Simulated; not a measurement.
# doublet C2H2BF− at 6 levels

We compute a comparison of 6 runs (UHF/STO-3G, UB2PLYP/6-311+G**, UBHLYP/6-311+G**, UCAM-B3LYP/6-311+G**, UMP2/6-311+G**, UCCSD/6-311+G**) of doublet C2H2BF−. 

The calculation is run with an electronic-structure code.

68 further runs of the same task are left out: 68 set aside as unsound or not needed. Runs told in other sessions of the task aren't counted.

### Step 1. The molecule

C2H2BF−: 6 atoms, total charge -1, spin state doublet. As SMILES of the parent species, `C#CBF`. The coordinates come from a PBE0-D4/def2-TZVP relaxation. That shape belongs to the parent species and isn't relaxed for this state.

Bond lengths: C1–C2 1.206 Å, C2–B3 1.520 Å, B3–F4 1.320 Å, C1–H5 1.066 Å, B3–H6 1.195 Å. Angles: C1–C2–B3 177.2°, C2–B3–F4 119.6°, C2–C1–H5 179.5°, C2–B3–H6 122.2°, F4–B3–H6 118.2°.

### Step 2. The energy at UHF/STO-3G (run 1)

Contents of input.yaml:

```yaml
basis:
  gaussian:
    orbitals: STO-3G
crystal:
  periodic: [false, false, false]
  atoms:
    - symbol: C
      position_ang: [-0.021100, 0.988400, -1.258500]
    - symbol: C
      position_ang: [0.000900, 0.222400, -0.327200]
    - symbol: B
      position_ang: [0.026000, -0.684600, 0.891800]
    - symbol: F
      position_ang: [0.064900, -1.994400, 0.729000]
    - symbol: H
      position_ang: [-0.040400, 1.658500, -2.087600]
    - symbol: H
      position_ang: [0.011700, -0.254300, 2.006400]
output:
  orbitals: {seedname: orbitals}
magnetization:
  spin_polarized: true
  initial_magnetization: 1
accuracy: high
total_charge: -1
hamiltonian:
  xc: hf
```

The run is started by

```bash
dft run input.yaml --threads 1 --pin off --max-ram 2610MiB --events-out events.jsonl --progress --plain --runs-dir runs
```

Output:

```text
Warning: RAYON_NUM_THREADS=1 ignored (pool sized by the plan → 1); use --threads N
Functional definition: HF
  name "HF"
  exchange = exact_x
  correlation = 0
400 factors; integrals over basis functions are off by at most 3.6e-8 eV
mean field evaluation 1: about -5390.3054 eV, gradient 1.3e1 eV
mean field evaluation 2: about -5390.3783 eV, gradient 1.3e1 eV
mean field evaluation 4: about -5391.9706 eV, gradient 3.0e0 eV
mean field evaluation 8: about -5392.1851 eV, gradient 5.3e-1 eV
mean field evaluation 16: about -5392.2216 eV, gradient 1.7e-6 eV
mean field -5392.22155587 eV, -198.1604871991 hartree, gradient 3.6e-8 eV, S^2 0.955663; 0 other end points of the search recorded, 0 dependent functions left out
reference -5392.22155587 eV, -198.1604871991 hartree; 15, 14 occupied and 7, 8 virtual orbitals, 400 factors
Total energy: -5392.22155587 eV, -198.1604871991 hartree
```

Run time: 0.18 s. Hardware: 1 thread of Arm Neoverse V1, shared host.

### Step 3. The energy at UB2PLYP/6-311+G(d,p) (run 2)

Contents of job.yaml:

```yaml
crystal:
  periodic: [false, false, false]
  atoms:
    - {symbol: C, position_ang: [-0.021100, 0.988400, -1.258500]}
    - {symbol: C, position_ang: [0.000900, 0.222400, -0.327200]}
    - {symbol: B, position_ang: [0.026000, -0.684600, 0.891800]}
    - {symbol: F, position_ang: [0.064900, -1.994400, 0.729000]}
    - {symbol: H, position_ang: [-0.040400, 1.658500, -2.087600]}
    - {symbol: H, position_ang: [0.011700, -0.254300, 2.006400]}
basis:
  gaussian:
    orbitals: 6-311+G_st__st_.json
total_charge: -1
output:
  orbitals: {seedname: orbitals}
magnetization:
  spin_polarized: true
  initial_magnetization: 1
hamiltonian:
  xc: {name: B2PLYP}
accuracy: high
correlation:
  frozen_orbitals: {B: 1, C: 1, F: 1, H: 0}
```

The basis set 6-311+G** is read from a file made from the Basis Set Exchange's data (not shown).

The run is started by

```bash
dft run job.yaml --threads 1 --pin off --max-ram 2610MiB --events-out events.jsonl --progress --plain --runs-dir runs
```

Output, cut to the lines that bear on the results:

```text
Warning: RAYON_NUM_THREADS=1 ignored (pool sized by the plan → 1); use --threads N
Functional definition: B2PLYP
  name "B2PLYP"
[...]
1770 factors; integrals over basis functions are off by at most 3.4e-9 eV
[...]
mean field -5490.75847703 eV, -201.7816522610 hartree, gradient 6.0e-8 eV, S^2 0.766319; 4 other end points of the search recorded, 0 dependent functions left out
4 core orbitals not correlated: weight in the atoms' cores, before any rotation towards them, 1.000 or more for the frozen orbitals, at most 0.000 for the correlated occupied ones
reference -5490.75849900 eV, -201.7816530686 hartree; 11, 10 occupied and 85, 86 virtual orbitals, 1770 factors
second order -18.81817974 eV of doubles, -0.00000000 eV of singles
Total energy: -5495.83940753 eV, -201.9683730131 hartree
```

It took 20 s on 1 thread of Arm Neoverse V1, shared host; peak memory 0.46 GiB.

Runs 3 to 4 aren't shown in full; the table further down has their settings and results.

### Step 4. A single-point energy at UMP2/6-311+G(d,p) (run 5)

Contents of in.yaml:

```yaml
crystal:
  periodic: [false, false, false]
  atoms:
    - symbol: C
      position_ang: [-0.021100, 0.988400, -1.258500]
    - symbol: C
      position_ang: [0.000900, 0.222400, -0.327200]
    - symbol: B
      position_ang: [0.026000, -0.684600, 0.891800]
    - symbol: F
      position_ang: [0.064900, -1.994400, 0.729000]
    - symbol: H
      position_ang: [-0.040400, 1.658500, -2.087600]
    - symbol: H
      position_ang: [0.011700, -0.254300, 2.006400]
basis:
  gaussian: {orbitals: 6-311+G_st__st_.json}
accuracy: high
magnetization: {spin_polarized: true, initial_magnetization: 1}
correlation: {method: mp2, frozen_orbitals: {B: 1, C: 1, F: 1, H: 0}}
total_charge: -1
```

The basis set 6-311+G** is read from a file made from the Basis Set Exchange's data (not shown).

The run is started by

```bash
dft run in.yaml --threads 1 --pin off --max-ram 2610MiB --events-out events.jsonl --progress --plain --runs-dir runs
```

Output, cut to the lines that bear on the results:

```text
Warning: RAYON_NUM_THREADS=1 ignored (pool sized by the plan → 1); use --threads N
[... 2 set-up lines as earlier in the session ...]
[...]
1770 factors; integrals over basis functions are off by at most 3.4e-9 eV
[...]
mean field -5470.62274164 eV, -201.0416776342 hartree, gradient 3.0e-8 eV, S^2 0.823891; 6 other end points of the search recorded, 0 dependent functions left out
4 core orbitals not correlated: weight in the atoms' cores, before any rotation towards them, 1.000 or more for the frozen orbitals, at most 0.000 for the correlated occupied ones
reference -5470.62274164 eV, -201.0416776342 hartree; 11, 10 occupied and 85, 86 virtual orbitals, 1770 factors
second order -15.16619761 eV of doubles, -0.00000000 eV of singles
Total energy: -5485.78893925 eV, -201.5990251162 hartree
```

It took 14 s on 1 thread of Arm Neoverse V1, shared host; peak memory 0.28 GiB.

### Step 5. A single-point energy at UCCSD/6-311+G(d,p) (run 6)

Contents of molecule.yaml:

```yaml
crystal:
  periodic: [false, false, false]
  atoms:
    - symbol: C
      position_ang: [-0.021100, 0.988400, -1.258500]
    - symbol: C
      position_ang: [0.000900, 0.222400, -0.327200]
    - symbol: B
      position_ang: [0.026000, -0.684600, 0.891800]
    - symbol: F
      position_ang: [0.064900, -1.994400, 0.729000]
    - symbol: H
      position_ang: [-0.040400, 1.658500, -2.087600]
    - symbol: H
      position_ang: [0.011700, -0.254300, 2.006400]
basis:
  gaussian:
    orbitals: 6-311+G_st__st_.json
total_charge: -1
magnetization:
  spin_polarized: true
  initial_magnetization: 1
correlation:
  method: ccsd
  frozen_orbitals: {B: 1, C: 1, F: 1, H: 0}
accuracy: high
scf:
  omitted_lower_state_checks: [cluster_reference, increment]
```

The basis set 6-311+G** is read from a file made from the Basis Set Exchange's data (not shown).

The run is started by

```bash
dft run molecule.yaml --threads 1 --pin off --max-ram 2610MiB --events-out events.jsonl --progress --plain --runs-dir runs
```

Output, cut to the lines that bear on the results:

```text
Warning: RAYON_NUM_THREADS=1 ignored (pool sized by the plan → 1); use --threads N
[... 2 set-up lines as earlier in the session ...]
[...]
1770 factors; integrals over basis functions are off by at most 3.4e-9 eV
[...]
mean field -5470.62274164 eV, -201.0416776342 hartree, gradient 3.0e-8 eV, S^2 0.823891; 6 other end points of the search recorded, 0 dependent functions left out
4 core orbitals not correlated: weight in the atoms' cores, before any rotation towards them, 1.000 or more for the frozen orbitals, at most 0.000 for the correlated occupied ones
reference -5470.62274164 eV, -201.0416776342 hartree; 11, 10 occupied and 85, 86 virtual orbitals, 1770 factors
second order -15.16619761 eV of doubles, -0.00000000 eV of singles
cycle   1  -15.22779335 eV  change   -6.2e-2 eV  update   1.0e-1
[...]
cycle  33  -15.81907418 eV  change  -2.0e-10 eV  update   1.3e-9
Total energy: -5486.44181582 eV, -201.6230178876 hartree
Checks for a lower state left out: cluster_reference, increment
```

It took 1.7 min on 1 thread of Arm Neoverse V1, shared host; peak memory 1.5 GiB.

### Step 6. All runs side by side

```tsv
run	level	frozen core orbitals	energy (Eh)	HOMO energy (eV)	LUMO energy (eV)	⟨S²⟩	wall time
1	UHF/STO-3G	–	-198.160487	4.45	16.76	0.956	0.18 s
2	UB2PLYP/6-311+G**	4	-201.968373	1.35	4.06	0.766	20 s
3	UBHLYP/6-311+G**	–	-202.046675	1.32	3.95	0.763	13 s
4	UCAM-B3LYP/6-311+G**	–	-202.064478	0.94	4.05	0.760	14 s
5	UMP2/6-311+G**	4	-201.599025	–	–	0.824	14 s
6	UCCSD/6-311+G**	4	-201.623018	–	–	0.824	1.7 min
```

### Step 7. What came out

```
                                          quantity          value
                               run 6: total energy  -201.62302 Eh
run 6: correlation energy (4 core orbitals frozen)     -581.3 mEh
          run 6: ⟨S²⟩ of the reference determinant          0.824
                              run 6: T1 diagnostic          0.022
```

What this shows: Totals of different functionals can't be ranked against each other. In runs 1, 2, 3, 4 the HOMO lies above zero, from self-interaction, a short basis or an electron that isn't bound. In run 1 the basis is minimal, so the values are rough. Spin contamination of the reference: run 1 ⟨S²⟩ = 0.96. All runs together took 2.7 min, the longest 1.7 min.
